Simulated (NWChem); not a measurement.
Molecule: C2HF3; SMILES FC=C(F)F

Results from NWChem. Geometry: optimised at PBE0/def2-SVP. Computed dipoles belong to the equilibrium geometry; the measured one is vibrationally averaged.

Measured dipole moment: 1.40 D (NIST CCCBDB, as tabulated in the package chemicals).

| level | dipole moment (D) | computed − measured |
|---|---|---|
| B3LYP/pcseg-1 | 1.24 | -0.16 |
| B3LYP/aug-pcseg-1 | ___ | ___ |
| B3LYP/pcseg-2 | 1.24 | -0.16 |
| B3LYP/STO-3G | 0.47 | -0.93 |
| B3LYP/def2-SVP | ___ | ___ |

Task: What belongs in the gaps?

Result: 
- B3LYP/def2-SVP, dipole moment (D): 1.15
- B3LYP/def2-SVP, computed − measured: -0.25
- B3LYP/aug-pcseg-1, dipole moment (D): 1.22
- B3LYP/aug-pcseg-1, computed − measured: -0.18
